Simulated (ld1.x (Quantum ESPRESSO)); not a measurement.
**Pseudopotential generation for europium: PAW, PBEsol**

Aim: build the potential from the settings below, then test how well it stands in for the atom: other configurations, scattering, ghost states and the plane-wave cutoff that it needs.

The numbers are computed with ld1.x (Quantum ESPRESSO) 7.5 (PBEsol, scalar-relativistic, spin-unpolarised reference atom).

### 1 Settings

The settings as typed:

```
element                 : europium (Eu, Z = 63)
type                    : PAW
frozen core             : [Kr] 4d10
valence charge          : 17
reference configuration : 4f6 5s2 5p6 5d0 6s0 6p0 (charge +3)
partial waves           : 5s (bound): rcut 1.70, rcutus 1.85 bohr; 6s (bound, empty): rcut 1.70, rcutus 1.85 bohr; 5p (bound): rcut 1.95, rcutus 2.40 bohr; 6p (bound, empty): rcut 1.95, rcutus 2.40 bohr; 5d (bound, empty): rcut 1.80, rcutus 2.30 bohr; 5d channel at 2.95 Ry: rcut 1.80, rcutus 2.30 bohr; 4f (bound): rcut 1.20, rcutus 1.55 bohr; 4f channel at -1.35 Ry: rcut 1.20, rcutus 1.55 bohr
local potential         : all-electron potential smoothed inside 1.30 bohr (lloc = -2)
core correction         : a·sin(br)/r model core, default radius (core density twice the valence density)
augmentation charge     : PSQ, inside the norm-conserving radii
```

The nodes and maxima of the atom's own shells, from an earlier all-electron run, set the scale for the radii.

All-electron outer shells of the reference configuration (PBEsol, scalar-relativistic, ld1.x):

| shell | level (eV) | outermost node (bohr) | outermost maximum (bohr) |
| --- | --- | --- | --- |
| 4p | -289.85 | 0.30 | 0.55 |
| 4d | -166.29 | 0.27 | 0.57 |
| 5s | -72.93 | 0.67 | 1.21 |
| 5p | -50.96 | 0.72 | 1.38 |
| 4f | -33.15 | – | 0.59 |
| 5d | -24.53 | 0.81 | 1.81 |
| 6s | -22.05 | 1.59 | 2.91 |
| 6p | -16.82 | 1.84 | 3.43 |

### 2 The generation run

File Eu.in:

```
 &input
   title='Eu', zed=63., rel=1, dft='PBESOL', iswitch=3,
   config='[Xe] 4f6 5d0 6s0 6p0',
   nld=4, rlderiv=2.60, eminld=-7.0, emaxld=5.0, deld=0.02
 /
 &inputp
   pseudotype=3, lpaw=.true., tm=.true., lloc=-2, rcloc=1.30,
   nlcc=.true.,
   which_augfun='PSQ', rmatch_augfun_nc=.true.,
   file_pseudopw='Eu.UPF', file_wfcaegen='ae.wfc', file_wfcncgen='nc.wfc', file_beta='beta', file_chi='chi', file_wfcusgen='us.wfc'
 /
8
5S  1  0   2.00   0.00  1.70  1.85  0.0
6S  2  0   0.00   0.00  1.70  1.85  0.0
5P  2  1   6.00   0.00  1.95  2.40  0.0
6P  3  1   0.00   0.00  1.95  2.40  0.0
5D  3  2   0.00   0.00  1.80  2.30  0.0
5D  3  2   0.00   2.95  1.80  2.30  0.0
4F  4  3   6.00   0.00  1.20  1.55  0.0
4F  4  3   0.00  -1.35  1.20  1.55  0.0
 &test
   configts(1)='4f6 5s2 5p6 5d0 6s0 6p0'
 /
```

Command:

```bash
ld1.x < Eu.in > Eu.out
```

Output in Eu.out (without the banner and most projector matrices):

```text
     Program LD1 v.7.5
     --------------------------- All-electron run ----------------------------

     Eu
     scalar relativistic calculation

     atomic number is 63.00
     dft =PBESOL   lsd =0 sic =0 latt =0  beta=0.20 tr2=1.0E-14
     Exchange-correlation= PBESOL
                           (   1   4  10   8   0   0   0)
     mesh =1261 r(mesh) = 100.16965 a.u. xmin = -7.00 dx = 0.01250
     1 Ry =  13.60569312 eV, c = 137.03599908

     n l     nl                  e(Ry)          e(Ha)          e(eV)
     1 0     1S 1( 2.00)     -3556.0249     -1778.0125    -48382.1839
     2 0     2S 1( 2.00)      -585.9205      -292.9603     -7971.8548
     2 1     2P 1( 6.00)      -522.3294      -261.1647     -7106.6529
     3 0     3S 1( 2.00)      -130.7855       -65.3927     -1779.4267
     3 1     3P 1( 6.00)      -110.9996       -55.4998     -1510.2264
     4 0     4S 1( 2.00)       -27.8227       -13.9113      -378.5470
     4 1     4P 1( 6.00)       -21.3037       -10.6519      -289.8523
     3 2     3D 1(10.00)       -84.5381       -42.2690     -1150.1988
     5 0     5S 1( 2.00)        -5.3605        -2.6803       -72.9334
     5 1     5P 1( 6.00)        -3.7458        -1.8729       -50.9646
     4 2     4D 1(10.00)       -12.2221        -6.1110      -166.2900
     4 3     4F 1( 6.00)        -2.4363        -1.2181       -33.1472
     5 2     5D 1( 0.00)        -1.8032        -0.9016       -24.5344
     6 0     6S 1( 0.00)        -1.6209        -0.8105       -22.0539
     6 1     6P 1( 0.00)        -1.2362        -0.6181       -16.8191

     final scf error:  6.7E-15 reached in  27 iterations

     Etot =  -21677.552238 Ry,  -10838.776119 Ha, -294938.123406 eV

     Ekin =   23224.552717 Ry,   11612.276358 Ha,  315986.137184 eV
     Encl =  -52710.817813 Ry,  -26355.408906 Ha, -717167.211420 eV
     Eh   =    8283.206779 Ry,    4141.603390 Ha,  112698.769509 eV
     Exc  =    -474.493921 Ry,    -237.246961 Ha,   -6455.818680 eV

     normalization and overlap integrals

     s(1S/1S) =  1.000000  <r> =   0.0223  <r2> =    0.0007  r(max) =   0.0142
     s(2S/2S) =  1.000000  <r> =   0.0951  <r2> =    0.0107  r(max) =   0.0806
     s(2P/2P) =  1.000000  <r> =   0.0839  <r2> =    0.0086  r(max) =   0.0652
     s(3S/3S) =  1.000000  <r> =   0.2497  <r2> =    0.0712  r(max) =   0.2304
     s(3P/3P) =  1.000000  <r> =   0.2481  <r2> =    0.0713  r(max) =   0.2247
     s(4S/4S) =  1.000000  <r> =   0.5655  <r2> =    0.3609  r(max) =   0.5256
     s(4P/4P) =  1.000000  <r> =   0.5985  <r2> =    0.4073  r(max) =   0.5526
     s(3D/3D) =  1.000000  <r> =   0.2260  <r2> =    0.0601  r(max) =   0.1839
     s(5S/5S) =  1.000000  <r> =   1.3488  <r2> =    2.0411  r(max) =   1.2145
     s(5P/5P) =  1.000000  <r> =   1.5536  <r2> =    2.7236  r(max) =   1.3763
     s(4D/4D) =  1.000000  <r> =   0.6516  <r2> =    0.4924  r(max) =   0.5737
     s(4F/4F) =  1.000000  <r> =   0.8769  <r2> =    0.9914  r(max) =   0.5882
     s(5D/5D) =  1.000000  <r> =   2.1735  <r2> =    5.4156  r(max) =   1.8119
     s(6S/6S) =  1.000000  <r> =   3.1442  <r2> =   11.0004  r(max) =   2.9135
     s(6P/6P) =  1.000000  <r> =   3.7079  <r2> =   15.3240  r(max) =   3.4276

     ------------------------ End of All-electron run ------------------------

     --------------------- Generating PAW atomic setup --------------------

      Generating local potential from pseudized AE potential:
      Matching radius rcloc =   1.3000
      Enforcing V''(0)=0 (lloc=-2)

      Local pseudo, rcloc= 1.293 Estimated cut-off energy=    18.76 Ry

      Computing core charge for nlcc:

       r > 0.88 : true rho core
       r < 0.88 : rho core = a sin(br)/r    a=  33.02  b=   3.04

      Integrated core pseudo-charge :  12.49
      Wfc-us  5S rcutus= 1.835  Estimated cut-off energy=    15.68 Ry
      Wfc-us  6S rcutus= 1.835  Estimated cut-off energy=    29.75 Ry
      Wfc-us  5P rcutus= 2.415  Estimated cut-off energy=    14.71 Ry
      Wfc-us  6P rcutus= 2.415  Estimated cut-off energy=    27.46 Ry
      Wfc-us  5D rcutus= 2.298  Estimated cut-off energy=    21.72 Ry
      Wfc-us  5D rcutus= 2.298  Estimated cut-off energy=    18.80 Ry
      Wfc-us  4F rcutus= 1.540  Estimated cut-off energy=    67.53 Ry
      Wfc-us  4F rcutus= 1.540  Estimated cut-off energy=   106.14 Ry

     Required augmentation: PSQ   radius:    2.400000
      Problem with multipole  6  2:  6  2 l3=  4     -0.0000185

     Q pseudized with Bessel functions
     Expected ecutrho=     386.2221 due to l1=  3   l2=  3

     Estimated PAW energy = -631.223290 Ryd

     The PAW screened D coefficients
    14.09042     5.98160     0.00000     0.00000     0.00000     0.00000
     0.00000     0.00000
     5.98160     2.61087     0.00000     0.00000     0.00000     0.00000
     0.00000     0.00000
     0.00000     0.00000     1.78492     2.89404     0.00000     0.00000
     0.00000     0.00000
     0.00000     0.00000     2.89404     2.56297     0.00000     0.00000
     0.00000     0.00000
     0.00000     0.00000     0.00000     0.00000     0.59827     0.25238
     0.00000     0.00000
     0.00000     0.00000     0.00000     0.00000     0.25238     0.61928
     0.00000     0.00000
     0.00000     0.00000     0.00000     0.00000     0.00000     0.00000
    -3.14728    -1.84238
     0.00000     0.00000     0.00000     0.00000     0.00000     0.00000
    -1.84238    -1.62296

     The PAW descreened D coefficients (US)
     0.89433    -0.00032     0.00000     0.00000     0.00000     0.00000
     0.00000     0.00000
    -0.00032     0.05190     0.00000     0.00000     0.00000     0.00000
     0.00000     0.00000
     0.00000     0.00000     2.29069    -0.17977     0.00000     0.00000
     0.00000     0.00000
     0.00000     0.00000    -0.17977   -42.81793     0.00000     0.00000
     0.00000     0.00000
     0.00000     0.00000     0.00000     0.00000     0.38031     0.54625
     0.00000     0.00000
     0.00000     0.00000     0.00000     0.00000     0.54625    10.62040
     0.00000     0.00000
     0.00000     0.00000     0.00000     0.00000     0.00000     0.00000
     8.30125     4.38892
     0.00000     0.00000     0.00000     0.00000     0.00000     0.00000
     4.38892     1.50377

     ------------------- End of pseudopotential generation -------------------

     [... the all-electron block is printed once more ...]


     Computing logarithmic derivative in   2.58735
     Computing logarithmic derivative in   2.58735
     Computing the partial wave expansion
     R is outside the sphere for l=    0 j= 0.00
     R is outside the sphere for l=    0 j= 0.00
     R is outside the sphere for l=    1 j= 0.00
     R is outside the sphere for l=    1 j= 0.00
     R is outside the sphere for l=    2 j= 0.00
     R is outside the sphere for l=    2 j= 0.00
     R is outside the sphere for l=    3 j= 0.00
     R is outside the sphere for l=    3 j= 0.00

     ---------------------- Testing the pseudopotential ----------------------

     Eu
     scalar relativistic calculation

     atomic number is 63.00   valence charge is 17.00
     dft = SLA  PW   PSX  PSC   lsd =0 sic =0 latt =0  beta=0.20 tr2=1.0E-14
     mesh =1261 r(mesh) = 100.16965 xmin = -7.00 dx = 0.01250

     n l     nl             e AE (Ry)        e PS (Ry)    De AE-PS (Ry)
     4 3     4F   1( 6.00)       -2.43627       -2.43628        0.00000
     1 0     5S   1( 2.00)       -5.36051       -5.36051        0.00000
     2 1     5P   1( 6.00)       -3.74583       -3.74583        0.00000
     3 2     5D   1( 0.00)       -1.80325       -1.80325        0.00000
     2 0     6S   1( 0.00)       -1.62093       -1.62093       -0.00001
     3 1     6P   1( 0.00)       -1.23618       -1.23618       -0.00000

     eps = 2.8E-15  iter =  5

     Etot =  -21677.552238 Ry,  -10838.776119 Ha, -294938.123406 eV
     Etotps =  -631.223297 Ry,    -315.611649 Ha,   -8588.230475 eV

     Ekin =     361.425029 Ry,     180.712514 Ha,    4917.438026 eV
     Encl =    -662.780373 Ry,    -331.390186 Ha,   -9017.586359 eV
     Ehrt =     144.625961 Ry,      72.312980 Ha,    1967.736439 eV
     Ecxc =    -474.493914 Ry,    -237.246957 Ha,   -6455.818580 eV
     (Ecc =     -28.991851 Ry,     -14.495926 Ha,    -394.454235 eV)

     ---------------------- End of pseudopotential test ----------------------
```

Wall time 1.2 s (1 thread of Neoverse-V2, shared host). (Generation and the later configuration tests together.)

All-electron and pseudo partial waves u(r) = r·R(r), from the program's wave files:

| r (bohr) | 5d AE | 5d PS |
| --- | --- | --- |
| 0.120 | 0.2116 | 0.0012 |
| 0.240 | 0.0624 | 0.0094 |
| 0.360 | -0.2252 | 0.0304 |
| 0.480 | -0.3396 | 0.0682 |
| 0.600 | -0.2810 | 0.1244 |
| 0.720 | -0.1291 | 0.1976 |
| 0.840 | 0.0526 | 0.2839 |
| 0.960 | 0.2282 | 0.3778 |
| 1.080 | 0.3812 | 0.4723 |
| 1.200 | 0.5059 | 0.5605 |
| 1.320 | 0.6017 | 0.6365 |
| 1.440 | 0.6708 | 0.6959 |
| 1.560 | 0.7166 | 0.7365 |
| 1.680 | 0.7426 | 0.7584 |
| 1.800 | 0.7521 | 0.7635 |
| 1.920 | 0.7485 | 0.7551 |
| 2.040 | 0.7343 | 0.7371 |
| 2.160 | 0.7122 | 0.7128 |
| 2.280 | 0.6842 | 0.6842 |
| 2.400 | 0.6520 | 0.6520 |
| 2.520 | 0.6173 | 0.6173 |
| 2.640 | 0.5810 | 0.5810 |
| 2.760 | 0.5442 | 0.5442 |
| 2.880 | 0.5076 | 0.5076 |
| 3.000 | 0.4715 | 0.4715 |
| 3.120 | 0.4365 | 0.4365 |

### 3 Transferability test

File Eu.test.in:

```
 &input
   title='Eu', zed=63., rel=1, dft='PBESOL', iswitch=2,
   config='[Xe] 4f6 5d0 6s0 6p0'
 /
 &test
   file_pseudo='Eu.UPF', nconf=8,
   configts(1)='4f6 5s2 5p6 5d0 6s0 6p0',
   configts(2)='4f7 5s2 5p6 5d0 6s2 6p0',
   configts(3)='4f7 5s2 5p6 5d0 6s1 6p0',
   configts(4)='4f7 5s2 5p6 5d0 6s0 6p0',
   configts(5)='4f5 5s2 5p6 5d0 6s0 6p0',
   configts(6)='4f7 5s2 5p6 5d0 6s1.5 6p0',
   configts(7)='4f8 5s2 5p6 5d0 6s0 6p0',
   configts(8)='4f7 5s2 5p6 5d0 6s0 6p1'
 /
```

Command:

```bash
ld1.x < Eu.test.in > Eu.test.out
```

Eu.test.out, the pseudopotential blocks:

```text
     ---------------------- Testing the pseudopotential ----------------------

     Eu
     scalar relativistic calculation

     atomic number is 63.00   valence charge is 17.00
     dft =SLA  PW   PSX  PSC   lsd =0 sic =0 latt =0  beta=0.20 tr2=1.0E-14
     mesh =1261 r(mesh) = 100.16965 xmin = -7.00 dx = 0.01250

     n l     nl             e AE (Ry)        e PS (Ry)    De AE-PS (Ry)
     4 3     4F   1( 6.00)       -2.43627       -2.43628        0.00000
     1 0     5S   1( 2.00)       -5.36051       -5.36051        0.00000
     2 1     5P   1( 6.00)       -3.74583       -3.74583        0.00000
     3 2     5D   1( 0.00)       -1.80325       -1.80325        0.00000
     2 0     6S   1( 0.00)       -1.62093       -1.62093       -0.00001
     3 1     6P   1( 0.00)       -1.23618       -1.23618       -0.00000

     eps = 2.6E-15  iter =  5

     Etot =  -21677.552238 Ry,  -10838.776119 Ha, -294938.123406 eV
     Etotps =  -631.223297 Ry,    -315.611649 Ha,   -8588.230475 eV

     Ekin =     361.425029 Ry,     180.712514 Ha,    4917.438026 eV
     Encl =    -662.780373 Ry,    -331.390186 Ha,   -9017.586360 eV
     Ehrt =     144.625961 Ry,      72.312980 Ha,    1967.736439 eV
     Ecxc =    -474.493914 Ry,    -237.246957 Ha,   -6455.818580 eV
     (Ecc =     -28.991851 Ry,     -14.495926 Ha,    -394.454235 eV)

     ---------------------- End of pseudopotential test ----------------------
```

7 tests gave no usable energy difference (4f7 5s2 5p6 5d0 6s2 6p0; 4f7 5s2 5p6 5d0 6s1 6p0; 4f7 5s2 5p6 5d0 6s0 6p0; 4f5 5s2 5p6 5d0 6s0 6p0; others); the test run stopped with "negative rho".

### 4 Scattering by logarithmic derivatives

Taken from the files of the generation run. The phase is arctan(r·u′/u) with u = r·R, unwrapped, with energies in Ry. A pole is an energy at which the radial function vanishes at the test radius. The pseudo phase is shifted by a multiple of π to meet the all-electron one at the reference energy. Levels narrower than the energy grid can be missing from the poles. Left out: p, where the overlap operator is not positive , so their phases aren't trusted. The last column is the largest difference on the grid between −1 and +1 Ry.

| channel | radius (bohr) | reference (Ry) | poles AE | poles PS | window around the reference with phases within 0.05 rad (Ry) | largest difference near zero (rad) |
| --- | --- | --- | --- | --- | --- | --- |
| s | 2.59 | -1.62 | -5.21, 2.51 | -5.21, 2.21, 4.36 | below 2.9 | 0.006 |
| d | 2.59 | -1.80 | -0.74 | -0.75 | the whole range | 0.003 |
| f | 2.59 | -2.44 | -2.39, 2.59 | -2.39, 2.61 | the whole range | 0.002 |

Phases (rad) along the scan:

| E (Ry) | s AE | s PS | f AE | f PS |
| --- | --- | --- | --- | --- |
| -7.00 | 1.360 | 1.360 | 1.414 | 1.414 |
| -6.48 | 1.330 | 1.330 | 1.406 | 1.406 |
| -5.96 | 1.252 | 1.252 | 1.398 | 1.398 |
| -5.44 | -0.901 | -0.901 | 1.388 | 1.388 |
| -4.92 | -1.690 | -1.690 | 1.376 | 1.376 |
| -4.40 | -1.762 | -1.762 | 1.361 | 1.361 |
| -3.88 | -1.809 | -1.809 | 1.342 | 1.342 |
| -3.36 | -1.860 | -1.860 | 1.313 | 1.313 |
| -2.84 | -1.929 | -1.929 | 1.250 | 1.250 |
| -2.32 | -2.041 | -2.042 | -1.702 | -1.702 |
| -1.80 | -2.267 | -2.267 | -1.872 | -1.872 |
| -1.28 | -2.832 | -2.832 | -1.967 | -1.967 |
| -0.76 | -3.772 | -3.775 | -2.126 | -2.126 |
| -0.24 | -4.260 | -4.263 | -2.518 | -2.517 |
| 0.28 | -4.458 | -4.463 | -3.524 | -3.522 |
| 0.80 | -4.561 | -4.566 | -4.242 | -4.241 |
| 1.32 | -4.624 | -4.632 | -4.495 | -4.494 |
| 1.84 | -4.669 | -4.681 | -4.614 | -4.612 |
| 2.36 | -4.703 | -4.726 | -4.687 | -4.685 |
| 2.88 | -4.733 | -4.783 | -4.742 | -4.739 |
| 3.40 | -4.760 | -5.034 | -4.791 | -4.787 |
| 3.92 | -4.787 | -7.764 | -4.844 | -4.837 |
| 4.44 | -4.816 | -7.863 | -4.912 | -4.899 |
| 4.96 | -4.851 | -7.906 | -5.023 | -4.992 |

### 5 Cutoff and ghost test in a Bessel basis

This step uses the generator's waves and projectors in a separate script. Basis: spherical Bessel functions vanishing at 20 bohr, q² up to the cutoff; potential fixed at the reference.

No cutoffs are read. The overlap operator is not positive in p (lowest eigenvalue -0.023), so the test is not defined there. The ghost test is not conclusive.

### 6 Results

| quantity | value |
| --- | --- |
| cutoffs | not determined |
| bound ghosts | not determined |
| configuration tests | no usable energy difference |
| largest phase difference near zero energy, channels read | 0.006 rad |
| lowest eigenvalue of the overlap (Bessel basis) | -0.023 (p) |
| density cutoff estimated by the generator | 386 Ry |

What this shows: The overlap operator is not positive definite in p, so a plane-wave run would break down once the basis is large enough. The test run broke off, so later configurations gave nothing; no test gave an energy difference. No cutoffs are read. Ghosts could not be judged. Near zero energy the phases of the channels with partial waves that could be evaluated agree within 0.006 rad. All of this concerns the isolated atom, not yet a solid.
